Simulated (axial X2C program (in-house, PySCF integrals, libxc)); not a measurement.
**All-electron X2C curves of BiH**

Aim: find the lowest determinant of BiH, scan the bond at several levels and fit the constants, once spin-free and once with spin–orbit coupling.

Program: an in-house X2C program for linear molecules on PySCF integrals. Level of theory: all-electron X2C, Bi dyall-cv3z, H dyall-v3z. These are calculated values, not measurements.

## Step 1: The job

The input, task.json:

```json
{
 "zs": [
  83,
  1
 ],
 "q": 0,
 "bas": [
  "dyall-cv3z",
  "dyall-v3z"
 ],
 "levels": [
  "PBE0",
  "HF",
  "PBE"
 ],
 "cc": true,
 "r0": 1.83,
 "thr": -1.0,
 "nmax": 90,
 "npts": 10,
 "nst": 2,
 "ntry": 6
}
```

Keys: zs atomic numbers; q charge; bas basis sets; levels methods (HF also brings MP2); cc coupled cluster on or off; r0 starting distance in Å; thr threshold in hartree for freezing inner shells (an s shell follows its p shell); nmax most natural virtual spinors; npts points asked for on the curve; nst determinants followed; ntry starts of the search.

Command:

```sh
$ python so2c.py task.json out
```

Spin-free means the one-electron spin-free X2C Hamiltonian; two-component (2c) means X2C with spin–orbit coupling and atomic mean-field two-electron Coulomb and Gaunt terms. Basis: Bi dyall-cv3z contracted to [12s14p10d6f1g], H dyall-v3z contracted to [6s2p1d]; Gaussian nuclei, density fitting. Masses: Bi 208.980 u, H 1.008 u.

Notation: σ, π±, δ± give the projection m of an orbital's angular momentum (0, ±1, ±2), α and β its spin, Λ and M_S the sums; ω is the projection of a spinor's total angular momentum and Ω the sum. Logs are in hartree.

The results follow Hamiltonian by Hamiltonian and level by level.

## Step 2: State search with PBE0

Determinants are compared with PBE0 at 1.830 Å.

Spin-free determinants:

| ΔE (eV) | state | open shells |
| --- | --- | --- |
| 0.00 | M_S = 1, Λ = 0 | beyond closed shells: π+α, π-α |
| 0.81 | M_S = 0, Λ = 0 | beyond closed shells: π+β, π-α |
| 0.81 | M_S = 0, Λ = 2 | beyond closed shells: π+α, π+β |
| 3.64 | M_S = 1, Λ = 1 | beyond closed shells: σα, π+α, π+β, π-α |
| 3.80 | M_S = 0, Λ = 1 | beyond closed shells: σβ, π+α, π+β, π-α |
| 4.28 | M_S = 1, Λ = 1 | beyond closed shells: σα, π+α |
| 4.44 | M_S = 0, Λ = 1 | beyond closed shells: σα, π+β |

Two-component determinants:

```json
{"ΔE (eV)": "0.00", "state": "Ω = 0", "open shells": "closed shell"}
{"ΔE (eV)": "0.38", "state": "Ω = 1", "open shells": "excess of +ω over −ω: ω = -1/2, ω = 3/2"}
{"ΔE (eV)": "1.12", "state": "Ω = 2", "open shells": "excess of +ω over −ω: ω = 1/2, ω = 3/2"}
{"ΔE (eV)": "2.32", "state": "Ω = 0", "open shells": "closed shell"}
{"ΔE (eV)": "4.00", "state": "Ω = 1", "open shells": "excess of +ω over −ω: 2 × ω = 1/2"}
{"ΔE (eV)": "4.79", "state": "Ω = 1", "open shells": "excess of +ω over −ω: 2 × ω = 1/2"}
```

## Step 3: PBE0, spin-free

State followed: M_S = 1, Λ = 0 (beyond closed shells: π+α, π-α). The scan is laid around 1.818 Å, a first estimate of the minimum, and this SCF restarts from the orbitals of the search.

The SCF at the reference distance of 1.818 Å:

```text
spin-free X2C-1e  PBE0
basis functions 172  fitting functions 953  grid points 5072
iter        total energy     max residual
   1     -21535.965483297     2.92e+00
   2     -21535.992776235     8.84e-04
   3     -21535.992787199     5.78e-04
   4     -21535.992789263     2.40e-04
   5     -21535.992789569     3.94e-05
   6     -21535.992789588     7.77e-06
   7     -21535.992789589     4.23e-06
converged
one-electron -29487.33341308  Coulomb 8331.05374292  exact exchange -99.47086305  xc functional -304.40161200  nuclear repulsion 24.15935561
```

Along the bond, energies from the lowest point:

```
R (Å)  E (eV)  μ (D)  HOMO (eV)  LUMO (eV)  iterations
1.582  0.3535  -0.14      -6.13      -2.72           9
1.654  0.1334  -0.33      -6.14      -2.72           9
1.709  0.0422  -0.46      -6.14      -2.72           9
1.764  0.0009  -0.59      -6.15      -2.73          10
1.818  0.0000  -0.72      -6.17      -2.74           7
1.882  0.0395  -0.87      -6.18      -2.75          10
1.945  0.1131  -1.02      -6.20      -2.77          10
2.027  0.2445  -1.20      -6.23      -2.78          10
2.127  0.4437  -1.42      -6.27      -2.81          10
2.272  0.7738  -1.70      -6.34      -2.84          11
```

Dipoles are positive if H is the positive end.

Outer orbitals at the reference distance:

```
symmetry  occupied  ε (eV)             atomic character
     δ-α       yes  -29.38                    100% Bi d
     δ+α       yes  -29.38                    100% Bi d
      σα       yes  -29.33                     99% Bi d
     π-α       yes  -29.28                    100% Bi d
     π+α       yes  -29.28                    100% Bi d
      σβ       yes  -29.20                     99% Bi d
     π-β       yes  -29.09                    100% Bi d
     π+β       yes  -29.09                    100% Bi d
     δ-β       yes  -29.06                    100% Bi d
     δ+β       yes  -29.06                    100% Bi d
      σα       yes  -16.85    81% Bi s, 14% H s, 4% H p
      σβ       yes  -15.28    78% Bi s, 17% H s, 4% H p
      σα       yes   -8.57   51% Bi p, 40% H s, 6% Bi s
      σβ       yes   -8.27   46% Bi p, 41% H s, 9% Bi s
     π+α       yes   -6.17                     98% Bi p
     π-α       yes   -6.17                     98% Bi p
     π+β        no   -2.74             98% Bi p, 2% H p
     π-β        no   -2.74             98% Bi p, 2% H p
      σα        no   -0.32  32% Bi p, 30% H s, 16% Bi d
      σβ        no    0.03  35% Bi p, 28% H s, 15% Bi d
```

PBE0 fields in the half plane through the axis: z from -2.4 to 4.2 Å across, distance from the axis 0.15 to 2.25 Å upwards; Bi lies at z = 0 and H at z = 1.818 Å; the ELF is damped to zero where the density is low.

log10 density (e/bohr³). Ten even steps from '0' (-5.53 ) to '9' (1.95 ):
```
12223333333332222111000
22333344444333322221100
22334444444443333222110
23344455555444433322110
23344555555554444332211
33445566666555554433211
33445667876655555433221
33455678987666665443221
```

ELF. Ten even steps from ' ' (0.00 ) to '@' (1.00 ):
```
      ..--++******++==--..                    
    ..--++**######**++==::....                
    ::==**##########**==--::::::....          
  ..--++**####******++==----++****==..        
  ..--++****++============**%%@@@@%%**..      
  ::==****==--======----++%%@@@@@@@@%%==      
  ::==**++====**++**==::**@@@@@@@@@@@@**..    
  ::++**++==**--==--**::**@@@@@@@@@@@@##..    
```

Re = 1.792 Å, ωe = 1811 cm⁻¹, ωexe = 26.1 cm⁻¹, Be = 5.236 cm⁻¹, De = 2.38 eV, μ = -0.66 D.

## Step 4: HF, spin-free

The SCF at the reference distance of 1.818 Å:

```text
spin-free X2C-1e  HF
basis functions 172  fitting functions 953  grid points 5072
iter        total energy     max residual
   1     -21530.003766750     6.47e-01
   2     -21530.034736684     9.66e-03
   3     -21530.035485472     6.07e-03
   4     -21530.035612733     1.31e-03
   5     -21530.035646908     7.12e-04
   6     -21530.035656828     4.18e-04
   7     -21530.035660282     2.61e-04
   8     -21530.035662447     1.44e-04
   9     -21530.035663696     7.25e-05
  10     -21530.035664113     2.52e-05
  11     -21530.035664159     3.42e-06
  12     -21530.035664160     1.01e-06
converged
one-electron -29487.51425725  Coulomb 8331.33541967  exact exchange -398.01618220  xc functional 0.00000000  nuclear repulsion 24.15935561
```

Re = 1.782 Å, ωe = 1862 cm⁻¹, Be = 5.294 cm⁻¹, De = 1.33 eV, μ = -0.63 D.

## Step 5: PBE, spin-free

The SCF at the reference distance of 1.818 Å:

```text
spin-free X2C-1e  PBE
basis functions 172  fitting functions 953  grid points 5072
iter        total energy     max residual
   1     -21536.289732123     2.19e-01
   2     -21536.293447045     7.77e-03
   3     -21536.293295535     9.84e-03
   4     -21536.293643412     3.88e-04
   5     -21536.293641609     4.64e-04
   6     -21536.293646048     5.43e-05
   7     -21536.293646068     2.50e-05
   8     -21536.293646073     2.95e-06
   9     -21536.293646073     6.99e-07
converged
one-electron -29486.16544855  Coulomb 8329.84596919  exact exchange 0.00000000  xc functional -404.13352232  nuclear repulsion 24.15935561
```

Re = 1.811 Å, ωe = 1738 cm⁻¹, ωexe = 26.4 cm⁻¹, Be = 5.124 cm⁻¹, De = 2.47 eV, μ = -0.72 D.

## Step 6: Correlated methods, spin-free

Correlated methods: 6 electrons correlated (frozen shells, counted by type: Bi 5 s, 4 p, 3 d, 1 f; H none), 180 virtual spinors in MP2, 80 natural virtuals in coupled cluster.

Output of the correlated part at 1.818 Å:

```text
correlated 6  virtual 180  natural virtual 80  E(MP2) -0.079780510  MP2 remainder -0.001735869
iter   CCSD correlation   residual
   1     -0.090398865   8.79e-02
   2     -0.094936869   3.25e-02
   3     -0.095236449   8.88e-03
   4     -0.095324675   3.34e-03
   5     -0.095320354   1.56e-03
   6     -0.095325215   5.79e-04
   7     -0.095326351   1.28e-04
   8     -0.095325462   3.82e-05
   9     -0.095325432   1.39e-05
  10     -0.095325471   5.54e-06
  11     -0.095325505   1.61e-06
  12     -0.095325501   4.29e-07
(T) -0.002689384  T1 0.0176  D1 0.0338  max T2 0.109
```

T1 in the output is the amplitude norm over the root of the electron number; divide by √2 for the Lee–Taylor value.

MP2: Re = 1.788 Å, ωe = 1862 cm⁻¹, Be = 5.256 cm⁻¹, De = 2.08 eV.

CCSD: Re = 1.802 Å, ωe = 1786 cm⁻¹, Be = 5.175 cm⁻¹, De = 2.27 eV. T1 = 0.012.

CCSD(T): Re = 1.805 Å, ωe = 1773 cm⁻¹, Be = 5.16 cm⁻¹, De = 2.30 eV. T1 = 0.012.

## Step 7: A higher determinant, spin-free

State: M_S = 0, Λ = 0 (beyond closed shells: π+β, π-α).

Output at the reference distance:

```text
spin-free X2C-1e  PBE0
basis functions 172  fitting functions 953  grid points 5072
iter        total energy     max residual
   1     -21535.935605660     2.89e+00
   2     -21535.962846684     8.60e-04
   3     -21535.962857613     5.74e-04
   4     -21535.962859750     2.40e-04
   5     -21535.962860062     3.94e-05
   6     -21535.962860080     4.36e-06
   7     -21535.962860081     2.36e-06
converged
one-electron -29486.85488909  Coulomb 8330.56429539  exact exchange -99.45754240  xc functional -304.37407959  nuclear repulsion 24.15935561
```

```
R (Å)  E above the lowest PBE0 point (eV)
1.582                               1.162
1.654                               0.943
1.709                               0.853
1.764                               0.813
1.818                               0.814
1.882                               0.856
1.945                               0.933
2.027                               1.069
2.127                               1.274
```

Re = 1.789 Å, ωe = 1827 cm⁻¹, ωexe = 25.3 cm⁻¹, Be = 5.253 cm⁻¹, μ = -0.63 D. ⟨S²⟩ = 1.00 against 0.00 for a pure state, so this determinant mixes spins. Te = 0.81 eV.

## Step 8: The spin-free curves together

Energy (eV) of the followed determinant, spin-free, from each level's lowest point:

```
R (Å)   PBE0     HF    MP2   CCSD  CCSD(T)    PBE
1.582  0.354  0.339  0.359    n/a      n/a  0.405
1.654  0.133  0.122  0.133  0.157    0.161  0.170
1.709  0.042  0.035  0.041  0.057    0.060  0.067
1.764  0.001  0.000  0.000  0.008    0.009  0.013
1.818  0.000  0.006  0.001  0.000    0.000  0.000
1.882  0.039  0.053  0.046  0.032    0.030  0.025
1.945  0.113  0.135  0.127  0.098    0.094  0.084
2.027  0.245  0.272  0.279    n/a      n/a  0.197
2.127  0.444  0.462  0.529    n/a      n/a  0.374
2.272  0.774  0.714  0.944    n/a      n/a  0.674
```

## Step 9: PBE0, 2c

State followed: Ω = 0 (closed shell). The scan is laid around 1.818 Å, a first estimate of the minimum, and this SCF restarts from the orbitals of the search.

Output at 1.818 Å:

```text
two-component X2C + atomic mean field  PBE0
basis functions 172  fitting functions 953  grid points 5072
iter        total energy     max residual
   1     -21543.515838503     2.87e+00
   2     -21543.543728377     8.59e-04
   3     -21543.543740202     5.86e-04
   4     -21543.543742115     2.67e-04
   5     -21543.543742423     4.01e-05
   6     -21543.543742443     2.74e-06
   7     -21543.543742444     1.98e-06
converged
one-electron -29472.68655961  Coulomb 8330.02614710  exact exchange -99.46403669  xc functional -304.48911063  nuclear repulsion 24.15935561  atomic mean-field constant -21.08953823
```

Along the bond, energies from the lowest point:

```
R (Å)  E (eV)  μ (D)  HOMO (eV)  LUMO (eV)  iterations
1.582  0.4069  -0.25      -5.77      -2.93           9
1.654  0.1736  -0.46      -5.79      -2.93           9
1.709  0.0704  -0.62      -5.81      -2.94           9
1.764  0.0157  -0.78      -5.82      -2.95           9
1.818  0.0000  -0.94      -5.84      -2.96           7
1.882  0.0208  -1.13      -5.87      -2.97           9
1.945  0.0744  -1.32      -5.89      -2.99           9
2.027  0.1789  -1.56      -5.92      -3.01           9
2.127  0.3440  -1.86      -5.96      -3.05           9
2.272  0.6254  -2.27      -6.01      -3.11          10
```

Dipoles are positive if H is the positive end.

Outer spinors at the reference distance:

```
  ω  occupied  ε (eV)             atomic character     λ mixture
3/2       yes  -30.60                    100% Bi d  81% δ, 19% π
1/2       yes  -30.58                     99% Bi d  59% π, 41% σ
1/2       yes  -27.63                     99% Bi d  59% σ, 41% π
5/2       yes  -27.59                    100% Bi d        100% δ
3/2       yes  -27.57                    100% Bi d  81% π, 19% δ
1/2       yes  -15.81    80% Bi s, 15% H s, 4% H p        100% σ
1/2       yes   -8.44   55% Bi p, 35% H s, 7% Bi s   92% σ, 8% π
1/2       yes   -5.84             90% Bi p, 6% H s  90% π, 10% σ
3/2        no   -2.96             98% Bi p, 2% H p        100% π
1/2        no   -0.04  36% Bi p, 29% H s, 15% Bi d   98% σ, 2% π
1/2        no    2.20  37% H s, 27% Bi p, 22% Bi s   98% σ, 2% π
1/2        no    2.37  80% Bi p, 13% Bi s, 3% Bi d  58% π, 42% σ
```

PBE0 fields in the half plane through the axis: z from -2.4 to 4.2 Å across, distance from the axis 0.15 to 2.25 Å upwards; Bi lies at z = 0 and H at z = 1.818 Å; the ELF is damped to zero where the density is low.

log10 density (e/bohr³). Ten even steps from '0' (-5.41 ) to '9' (1.95 ):
```
12223333333332222111000
22233344443333322211100
22334444444443333222110
23344455554444433322110
23344555555544444332211
23445566666555554433211
33445667776655555433221
33445678987656655433221
```

ELF. Ten even steps from '0' (0.00 ) to '9' (1.00 ):
```
00001233321100000000000
00023455543100000000000
00134566554211122100000
01245665554323466520000
01356554433335899862000
02456434443358999985000
02465446564259999997100
02465463436269999998200
```

Re = 1.816 Å, ωe = 1693 cm⁻¹, ωexe = 27.5 cm⁻¹, Be = 5.096 cm⁻¹, De = 2.14 eV, μ = -0.94 D.

## Step 10: HF, 2c

Output at 1.818 Å:

```text
two-component X2C + atomic mean field  HF
basis functions 172  fitting functions 953  grid points 5072
iter        total energy     max residual
   1     -21537.446741894     7.93e-01
   2     -21537.476834000     9.31e-03
   3     -21537.477409242     5.90e-03
   4     -21537.477501450     1.25e-03
   5     -21537.477516512     1.32e-04
   6     -21537.477517928     4.29e-05
   7     -21537.477518056     2.39e-05
   8     -21537.477518088     1.18e-05
   9     -21537.477518095     5.52e-06
  10     -21537.477518097     1.35e-06
converged
one-electron -29472.69566101  Coulomb 8330.12638533  exact exchange -397.97805980  xc functional 0.00000000  nuclear repulsion 24.15935561  atomic mean-field constant -21.08953823
```

Re = 1.803 Å, ωe = 1768 cm⁻¹, ωexe = 26.9 cm⁻¹, Be = 5.173 cm⁻¹, De = 0.949 eV, μ = -0.95 D.

## Step 11: PBE, 2c

Output at 1.818 Å:

```text
two-component X2C + atomic mean field  PBE
basis functions 172  fitting functions 953  grid points 5072
iter        total energy     max residual
   1     -21543.875459381     2.67e-01
   2     -21543.879079495     7.77e-03
   3     -21543.878936470     9.84e-03
   4     -21543.879271457     3.26e-04
   5     -21543.879270117     3.58e-04
   6     -21543.879273281     3.92e-05
   7     -21543.879273301     1.34e-05
   8     -21543.879273304     7.20e-07
   9     -21543.879273304     1.15e-07
converged
one-electron -29471.56960989  Coulomb 8328.87184789  exact exchange 0.00000000  xc functional -404.25132869  nuclear repulsion 24.15935561  atomic mean-field constant -21.08953823
```

Re = 1.838 Å, ωe = 1615 cm⁻¹, ωexe = 28.1 cm⁻¹, Be = 4.974 cm⁻¹, De = 2.25 eV, μ = -0.99 D.

## Step 12: Correlated methods, 2c

Correlated methods: 6 electrons correlated (frozen shells, counted by type: Bi 5 s, 4 p, 3 d, 1 f; H none), 180 virtual spinors in MP2, 84 natural virtuals in coupled cluster.

Output of the correlated part at 1.818 Å:

```text
correlated 6  virtual 180  natural virtual 84  E(MP2) -0.089191878  MP2 remainder -0.001844242
iter   CCSD correlation   residual
   1     -0.101534036   1.15e-01
   2     -0.108095412   6.14e-02
   3     -0.109230510   3.22e-02
   4     -0.109726092   1.46e-02
   5     -0.109719979   4.80e-03
   6     -0.109726499   1.15e-03
   7     -0.109732158   3.36e-04
   8     -0.109728943   1.26e-04
   9     -0.109729144   4.51e-05
  10     -0.109729351   1.51e-05
  11     -0.109729508   4.04e-06
  12     -0.109729479   1.32e-06
  13     -0.109729471   5.42e-07
(T) -0.003391284  T1 0.0128  D1 0.0190  max T2 0.187
```

MP2: Re = 1.808 Å, ωe = 1754 cm⁻¹, Be = 5.141 cm⁻¹, De = 1.92 eV.

CCSD: Re = 1.823 Å, ωe = 1684 cm⁻¹, ωexe = 29.2 cm⁻¹, Be = 5.06 cm⁻¹, De = 2.20 eV. T1 = 0.009.

CCSD(T): Re = 1.825 Å, ωe = 1674 cm⁻¹, ωexe = 29.6 cm⁻¹, Be = 5.049 cm⁻¹, De = 2.24 eV. T1 = 0.009.

## Step 13: A higher determinant, 2c

State: Ω = 1 (excess of +ω over −ω: ω = -1/2, ω = 3/2).

Output at the reference distance:

```text
two-component X2C + atomic mean field  PBE0
basis functions 172  fitting functions 953  grid points 5072
iter        total energy     max residual
   1     -21543.502288125     2.94e+00
   2     -21543.529678834     8.95e-04
   3     -21543.529689969     5.64e-04
   4     -21543.529692031     2.37e-04
   5     -21543.529692367     3.85e-05
   6     -21543.529692390     1.30e-05
   7     -21543.529692393     7.75e-06
   8     -21543.529692395     3.22e-06
converged
one-electron -29471.78932073  Coulomb 8329.15559346  exact exchange -99.47011280  xc functional -304.49566971  nuclear repulsion 24.15935561  atomic mean-field constant -21.08953823
```

```
R (Å)  E above the lowest PBE0 point (eV)
1.582                               0.740
1.654                               0.523
1.709                               0.431
1.764                               0.387
1.818                               0.382
1.882                               0.415
1.945                               0.479
2.027                               0.595
2.127                               0.769
```

Re = 1.798 Å, ωe = 1741 cm⁻¹, ωexe = 30.6 cm⁻¹, Be = 5.196 cm⁻¹, μ = -0.60 D. Te = 0.38 eV.

## Step 14: The 2c curves together

Energy (eV) of the followed determinant, 2c, from each level's lowest point:

```
R (Å)   PBE0     HF    MP2   CCSD  CCSD(T)    PBE
1.582  0.407  0.384  0.402    n/a      n/a  0.457
1.654  0.174  0.154  0.166  0.189    0.192  0.209
1.709  0.070  0.056  0.064  0.079    0.081  0.094
1.764  0.016  0.008  0.011  0.020    0.021  0.028
1.818  0.000  0.000  0.000  0.000    0.000  0.000
1.882  0.021  0.031  0.027  0.017    0.015  0.007
1.945  0.074  0.096  0.089  0.067    0.064  0.046
2.027  0.179  0.216  0.204  0.166    0.161  0.132
2.127  0.344  0.402  0.385    n/a      n/a  0.274
2.272  0.625  0.714  0.690    n/a      n/a  0.523
```

The whole job took 62 s on 1 thread of Arm Neoverse V1, shared host.

## Step 15: What came out

Lowest determinant that the search found at its distance (another Ω component may lie lower), spin-free: M_S = 1, Λ = 0 (beyond closed shells: π+α, π-α).

Lowest determinant that the search found at its distance (another Ω component may lie lower), 2c: Ω = 0 (closed shell).

```csv
Hamiltonian,level,Re (Å),ωe (cm⁻¹),De (eV),μ (D)
spin-free,PBE0,1.792,1811,2.38,-0.66
spin-free,HF,1.782,1862,1.33,-0.63
spin-free,MP2,1.788,1862,2.08,n/a
spin-free,CCSD,1.802,1786,2.27,n/a
spin-free,CCSD(T),1.805,1773,2.30,n/a
spin-free,PBE,1.811,1738,2.47,-0.72
2c,PBE0,1.816,1693,2.14,-0.94
2c,HF,1.803,1768,0.949,-0.95
2c,MP2,1.808,1754,1.92,n/a
2c,CCSD,1.823,1684,2.20,n/a
2c,CCSD(T),1.825,1674,2.24,n/a
2c,PBE,1.838,1615,2.25,-0.99
```

Dipoles are positive if H is the positive end.

Time per point (s) on 1 thread of Arm Neoverse V1, shared host (2c runs; CCSD comes with the CCSD(T) run); the times are rough: PBE0 0.33, HF 0.25, MP2 0.28, CCSD(T) 1.4, PBE 0.18.

What this shows: At CCSD(T), going from spin-free to two-component changes Re by +20 mÅ, ωe by -5.6 %; at least one of these shifts is too large to ignore. De moves by -0.05 eV; both De rest on single-determinant atoms, which can miss part of an open shell's spin–orbit lowering.

De refers to Bi + H, the ground-state fragments, which need not be this curve's own limit. Each curve is one determinant whose occupation by symmetry is held fixed; it was picked as the lowest of a PBE0 search that is not exhaustive. Closed shells are restricted here (equal orbitals for both partners), which fails at long range if the bond breaks into open shells. Dissociation energies refer to the lowest single-determinant-based atoms at the same level and basis. CCSD and (T) use frozen natural virtuals with an MP2 correction for the truncation. With several unpaired electrons one determinant need not be a pure state. The spin-free determinant is spin-contaminated at some levels, which hurts MP2 most. With the outer-core shells frozen, correlated bond lengths of heavy atoms tend to come out a few hundredths of an ångström too long.
